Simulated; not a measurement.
# NaPr: what a guessed cell relaxes into

Where does this trial cell of NaPr go when cell and atoms are let free?

Program: an electronic-structure code. Level of theory: DFT PBE, scalar-relativistic, plane waves, PAW; 4f electrons in the core of a trivalent norm-conserving potential. These are calculated values, not measurements.

**1. The system as given**

It takes space group Fm-3m (No. 225, cubic). The conventional cell has a = 5.565 Å, b = 5.565 Å, c = 5.565 Å, α = 90.00°, β = 90.00°, γ = 90.00°. Na (site symmetry m-3m) is surrounded by 6 Pr at 2.78 Å. Pr (site symmetry m-3m) has 6 Na at 2.78 Å in its first shell of neighbours.

Coordinates:

```cif
data_structure
_symmetry_space_group_name_H-M 'Fm-3m'
_symmetry_Int_Tables_number 225
_cell_length_a 5.5647
_cell_length_b 5.5647
_cell_length_c 5.5647
_cell_angle_alpha 90.000
_cell_angle_beta 90.000
_cell_angle_gamma 90.000
_cell_volume 172.32
loop_
_atom_site_label
_atom_site_type_symbol
_atom_site_symmetry_multiplicity
_atom_site_Wyckoff_symbol
_atom_site_fract_x
_atom_site_fract_y
_atom_site_fract_z
_atom_site_occupancy
Na1 Na 4 a 0.00000 0.00000 0.00000 1
Pr1 Pr 4 b 0.50000 0.00000 0.00000 1
```

The cell is invented: species swapped into a database cell of SrO (Fm-3m, No. 225), with Pr on the Sr sites and Na on the O sites. The dimensions are guesses.

**2. The guess as it stands, on a coarse mesh**

input.yaml reads:

```yaml
crystal:
  lattice:
    - [0.0, 2.78237455, 2.78237455]
    - [2.78237455, 0.0, 2.78237455]
    - [2.78237455, 2.78237455, 0.0]
  atoms:
    - { symbol: Na, position: [0.0, 0.0, 0.0] }
    - { symbol: Pr, position: [0.5, 0.5, 0.5] }
basis:
  ecutwfc: 660
kpoints:
  mp_grid: { grid: [6, 6, 6] }
hamiltonian:
  xc: pbe
  pseudopotentials:
    kind: paw
    paw: { Pr: "pseudopotentials/pbe/nc/lanthanide_3plus/Pr.nc.paw" }
scf:
  occupations: { method: gaussian, width: 0.1 }
  lower_state_search: "off"
output:
  forces: true
  stress: true
  eigenvalues: true
```

The run is started by

```
> dft run input.yaml --threads 1 --pin off --max-ram 2560MiB --backend cpu --events-out ev --progress --plain --runs-dir out
```

The log of the run (excerpt; [...] marks lines left out):

```text
[...]
SCF converged after 7 iterations
Free energy (F): -2485.994013 eV
[...]
E sigma→0 (E₀):  -2485.984536 eV
Entropy (-TS):   -0.018952 eV (-9.476 meV/atom)
Fermi energy:    12.120116 eV
[...]
--- Forces (eV/Å), atoms counted from 1 ---
  atom   1  Na    -0.00000000     0.00000000     0.00000000
  atom   2  Pr     0.00000000    -0.00000000     0.00000000
[...]
--- Stress (GPa, compression-positive) ---
       25.052156      -0.000000       0.000000
       -0.000000      25.052156      -0.000000
       -0.000000      -0.000000      25.052156
  P = ⅓ Tr σ = 25.0522 GPa (250.522 kbar)
--- Band table (eV; the first three rows and the last of 16) ---
  k-point 0: bands = ["-41.2727", "-24.3044", "-13.2506", "-13.2506", "-13.2506", "-6.0139", "-6.0139", "-6.0139", "7.8756", "12.5860", "12.5860", "12.5860", "14.1026", "14.1026"]
[...]
```

It took 4.4 s on 1 thread of AMD EPYC (Zen 3), shared host; peak memory 0.31 GiB.

Read-out: pressure 25.1 GPa, largest force 0.00 eV/Å, gap on this mesh none (metal). A guess like this is first relaxed loosely on the coarse mesh.

(Part 1 of 3 ends here.)
